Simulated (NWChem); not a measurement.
Molecule: C3H7N; SMILES NCC=C

```xyz
11

C      0.0311     1.8481    -0.2441
C      0.2782     0.6886     0.3664
C     -0.5341    -0.5650     0.1868
N      0.3422    -1.6887    -0.1742
H     -0.8027     1.9638    -0.9344
H      0.6448     2.7289    -0.0744
H      1.1276     0.5936     1.0426
H     -1.0101    -0.8254     1.1433
H     -1.3522    -0.3701    -0.5300
H      0.7271    -1.5317    -1.1045
H     -0.2008    -2.5488    -0.2263
```
Atoms are numbered in this order, from 1.

Computed with NWChem. All runs use the structure optimised with B3LYP/6-31G* (spherical d). GIAO values for the isolated, static molecule; σ is the absolute isotropic shielding, δ = σ(reference) − σ with the isolated reference molecule computed at the same levels (13C: tetramethylsilane, 1H: tetramethylsilane).

Q: Estimate the computed values for LDA (Slater exchange, VWN5)/pcSseg-1. Quantities: δ C1 (ppm); δ H5 (ppm); δ H6 (ppm); δ H7 (ppm); δ H8 (ppm); δ H9 (ppm); δ H10 (ppm).

A: 
```yaml
"δ C1 (ppm)": 126.1
"δ H5 (ppm)": 5.47
"δ H6 (ppm)": 5.26
"δ H7 (ppm)": 6.44
"δ H8 (ppm)": 3.65
"δ H9 (ppm)": 3.57
"δ H10 (ppm)": 0.03
```
